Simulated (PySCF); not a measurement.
# [Er(N2)2]3+: how settings move a single point

Which settings matter for [Er(N2)2]3+? Each run alters one on purpose. The species was built from a template and needn't be a known compound.

Program: PySCF 2.14.0. Level of theory: B3LYP, Er lcecp-1-SVP with ECP57, N def2-SVP; scalar-relativistic core potentials, no spin–orbit coupling. These are calculated values, not measurements.

2 further runs of the same task are left out: 2 for a known fault of the program.

## (1) Starting geometry

5 atoms, charge 3, spin multiplicity 1.

Bond lengths: Er1–N2 2.382 Å, Er1–N4 2.382 Å, N2–N3 1.109 Å, N4–N5 1.109 Å. Angles: N2–Er1–N4 110.7°, Er1–N2–N3 179.3°, Er1–N4–N5 179.3°.

Geometry (Å):

```xyz
5
ErN4
Er   -0.20347    1.16025    0.00000
N     0.03037   -0.17318    1.96046
N     0.13736   -0.78325    2.87993
N     0.03037   -0.17318   -1.96046
N     0.13736   -0.78325   -2.87993
```

Formal oxidation states: Er +3. Each metal's 11 4f electrons lie in its core potential, so multiplicities, spins and levels count the valence alone. An earlier session relaxed this geometry at B3LYP, Er lcecp-1-SVP with ECP57, N def2-SVP (singlet, point group C2v).

The sound run used a (50, 194) grid (finer on f atoms), a threshold of 1e-8 and at most 55 cycles, and ended at -255.774431 Eh.

## (2) Try 1

Contents of run.py (the lines that set the calculation):

```python
mol = gto.M(atom='''
Er    -0.20347     1.16025     0.00000
N      0.03037    -0.17318     1.96046
N      0.13736    -0.78325     2.87993
N      0.03037    -0.17318    -1.96046
N      0.13736    -0.78325    -2.87993''',
    basis={'Er': 'lcecp-1-SVP', 'N': 'def2-SVP'},
    ecp={'Er': 'lcecp-1-SVP'},
    charge=3, spin=0)
mf = dft.RKS(mol, xc='B3LYP')
mf.grids.atom_grid = (30, 86)  # f atoms: unpruned
mf = mf.density_fit()  # fitting sets: Er AutoAux, N def2-universal-JKFIT
mf.conv_tol = 1e-08; mf.max_cycle = 55
mf.kernel(dm0)  # dm0: free metal ions and neutral atoms
```

Run with:

```sh
> OMP_NUM_THREADS=2 python run.py
```

Output:

```text
init E= -246.880610593289
  HOMO = -1.23129152855615  LUMO = -0.920937335082822  gap/eV = 8.44517
cycle= 1 E= -255.301721428004  delta_E= -8.42  |g|= 1.38  |ddm|= 3.31
  HOMO = -0.842293042035572  LUMO = -0.793437004360487  gap/eV = 1.32944
cycle= 2 E= -254.493568779011  delta_E= 0.808  |g|= 2.17  |ddm|= 3.09
  HOMO = -0.97943434165813  LUMO = -0.712770875855653  gap/eV = 7.25628
cycle= 3 E= -255.757222166731  delta_E= -1.26  |g|= 0.286  |ddm|= 2.15
  HOMO = -1.0260904340058  LUMO = -0.740987164550559  gap/eV = 7.75806
cycle= 4 E= -255.752872822365  delta_E= 0.00435  |g|= 0.319  |ddm|= 0.433
  HOMO = -0.996963828806227  LUMO = -0.759374442042592  gap/eV = 6.46514
cycle= 5 E= -255.774324944203  delta_E= -0.0215  |g|= 0.0382  |ddm|= 0.262
  HOMO = -0.997568214068436  LUMO = -0.752474819366137  gap/eV = 6.66933
cycle= 6 E= -255.774648413382  delta_E= -0.000323  |g|= 0.00186  |ddm|= 0.033
  HOMO = -0.997699711363685  LUMO = -0.752399413855253  gap/eV = 6.67496
cycle= 7 E= -255.774649186305  delta_E= -7.73e-07  |g|= 0.000427  |ddm|= 0.0024
  HOMO = -0.997679419271814  LUMO = -0.75240279440392  gap/eV = 6.67432
cycle= 8 E= -255.774649233252  delta_E= -4.69e-08  |g|= 7.43e-05  |ddm|= 0.000575
  HOMO = -0.997675717118782  LUMO = -0.752405000313815  gap/eV = 6.67416
cycle= 9 E= -255.774649234782  delta_E= -1.53e-09  |g|= 9.01e-06  |ddm|= 0.000102
  HOMO = -0.997675230344338  LUMO = -0.752405211778234  gap/eV = 6.67414
Extra cycle  E= -255.7746492348  delta_E= -1.75e-11  |g|= 5.07e-06  |ddm|= 1.19e-05
converged SCF energy = -255.7746492348
```

Wall time 1.5 s (2 threads of Intel Xeon 6975P-C (Granite Rapids), shared host).

Changed: the integration grid, to (30, 86). It converges in 9 cycles, -0.006 eV from the sound run, with a largest force component of 0.05 eV/Å. The result survives the change.

## (3) Try 2

Contents of run.py (the lines that set the calculation):

```python
mol = gto.M(atom='''
Er    -0.20347     1.16025     0.00000
N      0.03037    -0.17318     1.96046
N      0.13736    -0.78325     2.87993
N      0.03037    -0.17318    -1.96046
N      0.13736    -0.78325    -2.87993''',
    basis={'Er': 'lcecp-1-SVP', 'N': 'def2-SVP'},
    ecp={'Er': 'lcecp-1-SVP'},
    charge=3, spin=8)
mf = dft.UKS(mol, xc='B3LYP')
mf.grids.atom_grid = (50, 194)  # f atoms: unpruned, at least (60, 302)
mf = mf.density_fit()  # fitting sets: Er AutoAux, N def2-universal-JKFIT
mf.conv_tol = 1e-08; mf.max_cycle = 83
mf.kernel(dm0)  # dm0: free metal ions and neutral atoms
```

Run with:

```sh
> OMP_NUM_THREADS=2 python run.py
```

Output:

```text
init E= -247.615167406071
cycle= 1 E= -254.226706153263  delta_E= -6.61  |g|= 1.02  |ddm|= 2.59
cycle= 2 E= -248.391698648558  delta_E= 5.84  |g|= 2.77  |ddm|= 3.75
cycle= 3 E= -254.633204737378  delta_E= -6.24  |g|= 0.502  |ddm|= 3.54
cycle= 4 E= -254.712115147056  delta_E= -0.0789  |g|= 0.407  |ddm|=  1.2
cycle= 5 E= -254.817094042149  delta_E= -0.105  |g|= 0.0497  |ddm|= 0.467
cycle= 6 E= -254.845086900212  delta_E= -0.028  |g|= 0.0395  |ddm|= 0.334
cycle= 7 E= -254.85157487956  delta_E= -0.00649  |g|= 0.0177  |ddm|= 0.151
cycle= 8 E= -254.852636346831  delta_E= -0.00106  |g|= 0.00655  |ddm|= 0.108
cycle= 9 E= -254.852702771907  delta_E= -6.64e-05  |g|= 0.00201  |ddm|= 0.0156
cycle= 10 E= -254.852731496907  delta_E= -2.87e-05  |g|= 0.00155  |ddm|= 0.0107
cycle= 11 E= -254.85275131195  delta_E= -1.98e-05  |g|= 0.00146  |ddm|= 0.00685
cycle= 12 E= -254.852774763571  delta_E= -2.35e-05  |g|= 0.00144  |ddm|= 0.00803
cycle= 13 E= -254.852922049701  delta_E= -0.000147  |g|= 0.00141  |ddm|= 0.052
cycle= 14 E= -254.853278935955  delta_E= -0.000357  |g|= 0.00333  |ddm|= 0.146
cycle= 15 E= -254.853116648455  delta_E= 0.000162  |g|= 0.00128  |ddm|= 0.0728
cycle= 16 E= -254.853519879843  delta_E= -0.000403  |g|= 0.00576  |ddm|= 0.204
cycle= 17 E= -254.853449890545  delta_E= 7e-05  |g|= 0.00283  |ddm|= 0.0532
cycle= 18 E= -254.85360192495  delta_E= -0.000152  |g|= 0.0124  |ddm|= 0.194
cycle= 19 E= -254.853502168328  delta_E= 9.98e-05  |g|= 0.0169  |ddm|= 0.0388
cycle= 20 E= -254.853494075014  delta_E= 8.09e-06  |g|= 0.0171  |ddm|= 0.00262
cycle= 21 E= -254.853492461357  delta_E= 1.61e-06  |g|= 0.0178  |ddm|= 0.0224
cycle= 22 E= -254.85354173386  delta_E= -4.93e-05  |g|= 0.0171  |ddm|= 0.0236
cycle= 23 E= -254.85363559996  delta_E= -9.39e-05  |g|= 0.0153  |ddm|= 0.0349
cycle= 24 E= -254.853780464568  delta_E= -0.000145  |g|= 0.00131  |ddm|= 0.114
cycle= 25 E= -254.853791235487  delta_E= -1.08e-05  |g|= 0.0128  |ddm|= 0.217
cycle= 26 E= -254.853940159897  delta_E= -0.000149  |g|= 0.00376  |ddm|= 0.0356
cycle= 27 E= -254.853954053145  delta_E= -1.39e-05  |g|= 0.00436  |ddm|= 0.0419
cycle= 28 E= -254.853971634654  delta_E= -1.76e-05  |g|= 0.000667  |ddm|= 0.0137
cycle= 29 E= -254.853983452956  delta_E= -1.18e-05  |g|= 0.00332  |ddm|= 0.0879
cycle= 30 E= -254.85399141929  delta_E= -7.97e-06  |g|= 0.002  |ddm|= 0.0069
cycle= 31 E= -254.853995497466  delta_E= -4.08e-06  |g|= 0.00108  |ddm|= 0.0153
cycle= 32 E= -254.853996767936  delta_E= -1.27e-06  |g|= 0.000369  |ddm|= 0.00555
cycle= 33 E= -254.853996919494  delta_E= -1.52e-07  |g|= 0.000246  |ddm|= 0.00342
cycle= 34 E= -254.853997005043  delta_E= -8.55e-08  |g|= 7.71e-05  |ddm|= 0.0033
cycle= 35 E= -254.85399701342  delta_E= -8.38e-09  |g|= 5.22e-06  |ddm|= 0.000749
Extra cycle  E= -254.853997013412  delta_E= 8.75e-12  |g|= 8.77e-06  |ddm|= 2.5e-05
converged SCF energy = -254.853997013412  <S^2> = 20.012441  2S+1 = 9.0027643
```

Run time: 6.4 s. Hardware: 2 threads of Intel Xeon 6975P-C (Granite Rapids), shared host.

Changed: the spin (8 unpaired electrons); the cycle limit is 83. It converges in 35 cycles, +25.046 eV from the sound run, with a largest force component of 23.26 eV/Å. The setting is unsound, so these numbers aren't the compound's.

## (4) Try 3

Changes to run.py (the lines that set the calculation) since step 3:

```diff
@@ -8,7 +8,7 @@
     ecp={'Er': 'lcecp-1-SVP'},
-    charge=3, spin=8)
-mf = dft.UKS(mol, xc='B3LYP')
+    charge=3, spin=0)
+mf = dft.RKS(mol, xc='B3LYP')
 mf.grids.atom_grid = (50, 194)  # f atoms: unpruned, at least (60, 302)
 mf = mf.density_fit()  # fitting sets: Er AutoAux, N def2-universal-JKFIT
-mf.conv_tol = 1e-08; mf.max_cycle = 83
+mf.conv_tol = 1e-06; mf.max_cycle = 55
 mf.kernel(dm0)  # dm0: free metal ions and neutral atoms
```

Run with:

```sh
> OMP_NUM_THREADS=2 python run.py
```

Output:

```text
init E= -246.88013578368
  HOMO = -1.23131763873256  LUMO = -0.920713167192579  gap/eV = 8.45198
cycle= 1 E= -255.302316261373  delta_E= -8.42  |g|= 1.38  |ddm|=  3.3
  HOMO = -0.842428011129783  LUMO = -0.793561007195862  gap/eV = 1.32974
cycle= 2 E= -254.496201148225  delta_E= 0.806  |g|= 2.17  |ddm|= 3.08
  HOMO = -0.979700757036997  LUMO = -0.712681993496491  gap/eV = 7.26595
cycle= 3 E= -255.757279961206  delta_E= -1.26  |g|= 0.283  |ddm|= 2.15
  HOMO = -1.02591862825058  LUMO = -0.741235109344391  gap/eV = 7.74663
cycle= 4 E= -255.752944222265  delta_E= 0.00434  |g|= 0.317  |ddm|= 0.431
  HOMO = -0.996956954944641  LUMO = -0.759451372569862  gap/eV = 6.46286
cycle= 5 E= -255.774102714544  delta_E= -0.0212  |g|= 0.0385  |ddm|= 0.26
  HOMO = -0.997595551793342  LUMO = -0.752538358225376  gap/eV = 6.66835
cycle= 6 E= -255.774430651471  delta_E= -0.000328  |g|= 0.00186  |ddm|= 0.0331
  HOMO = -0.997730594714554  LUMO = -0.75245896833071  gap/eV = 6.67418
cycle= 7 E= -255.774431428813  delta_E= -7.77e-07  |g|= 0.000431  |ddm|= 0.00242
  HOMO = -0.997676596218135  LUMO = -0.752475872916312  gap/eV = 6.67225
Extra cycle  E= -255.774431413032  delta_E= 1.58e-08  |g|= 0.000566  |ddm|= 0.000861
converged SCF energy = -255.774431413032
```

Run time: 2.1 s. Hardware: 2 threads of Intel Xeon 6975P-C (Granite Rapids), shared host.

Changed: the SCF threshold (1e-06). It converges in 7 cycles, at the sound run's energy within 0.001 eV, with a largest force component of 0.00 eV/Å. The result survives the change.

## (5) Try 4

Changes to run.py (the lines that set the calculation) since step 4:

```diff
@@ -12,3 +12,3 @@
 mf = mf.density_fit()  # fitting sets: Er AutoAux, N def2-universal-JKFIT
-mf.conv_tol = 1e-06; mf.max_cycle = 55
-mf.kernel(dm0)  # dm0: free metal ions and neutral atoms
+mf.conv_tol = 1e-08; mf.max_cycle = 55
+mf.kernel(dm0)  # dm0: smeared density
```

Run with:

```sh
> OMP_NUM_THREADS=2 python run.py
```

Output:

```text
init E= -255.748496793173
  HOMO = -1.00307071072202  LUMO = -0.745655452632094  gap/eV = 7.00463
cycle= 1 E= -255.773776260033  delta_E= -0.0253  |g|= 0.0421  |ddm|= 0.0619
  HOMO = -0.988755825314249  LUMO = -0.758830465944699  gap/eV = 6.25659
cycle= 2 E= -255.77292166801  delta_E= 0.000855  |g|= 0.08  |ddm|= 0.135
  HOMO = -0.996373154509672  LUMO = -0.754370929019523  gap/eV = 6.58522
cycle= 3 E= -255.774315165622  delta_E= -0.00139  |g|= 0.0235  |ddm|= 0.0694
  HOMO = -0.99762862697787  LUMO = -0.752999159044442  gap/eV = 6.65671
cycle= 4 E= -255.7744301306  delta_E= -0.000115  |g|= 0.00249  |ddm|= 0.0183
  HOMO = -0.997681844318426  LUMO = -0.7524755094052  gap/eV = 6.67240
cycle= 5 E= -255.774431470989  delta_E= -1.34e-06  |g|= 0.000169  |ddm|= 0.00219
  HOMO = -0.997704815170336  LUMO = -0.75246282628839  gap/eV = 6.67337
cycle= 6 E= -255.774431477832  delta_E= -6.84e-09  |g|= 2.96e-05  |ddm|= 0.000242
  HOMO = -0.997705368725104  LUMO = -0.75246619945512  gap/eV = 6.67330
Extra cycle  E= -255.774431477789  delta_E= 4.37e-11  |g|= 3.57e-05  |ddm|= 6.1e-05
converged SCF energy = -255.774431477789
```

It took 2 s on 2 threads of Intel Xeon 6975P-C (Granite Rapids), shared host.

Changed: the starting guess (smeared density). It converges in 6 cycles, at the sound run's energy within 0.001 eV, with a largest force component of 0.00 eV/Å. The result survives the change.

## (6) Try 5

Changes to run.py (the lines that set the calculation) since step 5:

```diff
@@ -12,3 +12,3 @@
 mf = mf.density_fit()  # fitting sets: Er AutoAux, N def2-universal-JKFIT
-mf.conv_tol = 1e-08; mf.max_cycle = 55
-mf.kernel(dm0)  # dm0: smeared density
+mf.conv_tol = 1e-08; mf.max_cycle = 95
+mf.kernel(dm0)  # dm0: core Hamiltonian
```

Run with:

```sh
> OMP_NUM_THREADS=2 python run.py
```

Output:

```text
init E= -212.187543262595
  HOMO = -1.44295770586396  LUMO = -1.41153347709321  gap/eV = 0.85510
cycle= 1 E= -168.45955473587  delta_E= 43.7  |g|= 6.75  |ddm|= 22.9
  HOMO = -3.67956780739506  LUMO = -3.09971813693389  gap/eV = 15.77851
cycle= 2 E= -197.761885109706  delta_E= -29.3  |g|=  8.4  |ddm|= 21.7
  HOMO = -1.52477960640857  LUMO = -0.979796633452803  gap/eV = 14.82974
cycle= 3 E= -219.955379662776  delta_E= -22.2  |g|= 5.32  |ddm|= 10.7
  HOMO = -1.08559122724535  LUMO = -0.791367175381986  gap/eV = 8.00624
cycle= 4 E= -255.319545373088  delta_E= -35.4  |g|= 1.31  |ddm|= 7.24
  HOMO = -0.982176232323452  LUMO = -0.699880837915139  gap/eV = 7.68165
cycle= 5 E= -255.590871506206  delta_E= -0.271  |g|= 0.936  |ddm|= 1.82
  HOMO = -1.05642962091405  LUMO = -0.688475230634647  gap/eV = 10.01255
cycle= 6 E= -255.577384864075  delta_E= 0.0135  |g|= 0.949  |ddm|= 1.05
  HOMO = -1.03235832337262  LUMO = -0.706365810092702  gap/eV = 8.87071
cycle= 7 E= -255.751074960425  delta_E= -0.174  |g|= 0.255  |ddm|= 0.526
  HOMO = -1.02379100277176  LUMO = -0.716224997681853  gap/eV = 8.36930
cycle= 8 E= -255.760391413112  delta_E= -0.00932  |g|= 0.198  |ddm|= 0.121
  HOMO = -0.997208537090323  LUMO = -0.751872907696995  gap/eV = 6.67592
cycle= 9 E= -255.774315605199  delta_E= -0.0139  |g|= 0.0229  |ddm|= 0.315
  HOMO = -0.99714868327697  LUMO = -0.753560118611249  gap/eV = 6.62838
cycle= 10 E= -255.774423080487  delta_E= -0.000107  |g|= 0.0054  |ddm|= 0.026
  HOMO = -0.9976416083528  LUMO = -0.752606898913029  gap/eV = 6.66773
cycle= 11 E= -255.774431395576  delta_E= -8.32e-06  |g|= 0.000549  |ddm|= 0.00656
  HOMO = -0.997712712571937  LUMO = -0.752455516569732  gap/eV = 6.67379
cycle= 12 E= -255.774431475552  delta_E= -8e-08  |g|= 0.000101  |ddm|= 0.000968
  HOMO = -0.997705851892786  LUMO = -0.752465931064434  gap/eV = 6.67332
cycle= 13 E= -255.774431478052  delta_E= -2.5e-09  |g|= 5.75e-06  |ddm|= 0.000109
  HOMO = -0.997706932693042  LUMO = -0.752463914015714  gap/eV = 6.67340
Extra cycle  E= -255.774431478029  delta_E= 2.25e-11  |g|= 1.19e-05  |ddm|= 1.59e-05
converged SCF energy = -255.774431478029
```

Run time: 2.5 s. Hardware: 2 threads of Intel Xeon 6975P-C (Granite Rapids), shared host.

Changed: the starting guess (bare core Hamiltonian); the cycle limit is 95. It converges in 13 cycles, at the sound run's energy within 0.001 eV, with a largest force component of 0.00 eV/Å. The result survives the change.

## (7) Results

| run | changed | ending | energy change (eV) | cycles | time | usable |
| --- | --- | --- | --- | --- | --- | --- |
| 1 | the integration grid | converged | -0.006 | 9 | 1.5 s | yes |
| 2 | the spin | converged | +25.046 | 35 | 6.4 s | no |
| 3 | the SCF threshold | converged | 0.000 | 7 | 2.1 s | yes |
| 4 | the starting guess | converged | 0.000 | 6 | 2 s | yes |
| 5 | the starting guess | converged | 0.000 | 13 | 2.5 s | yes |

4 of 5 altered runs give a usable result. 1 ended normally with numbers unfit to quote.
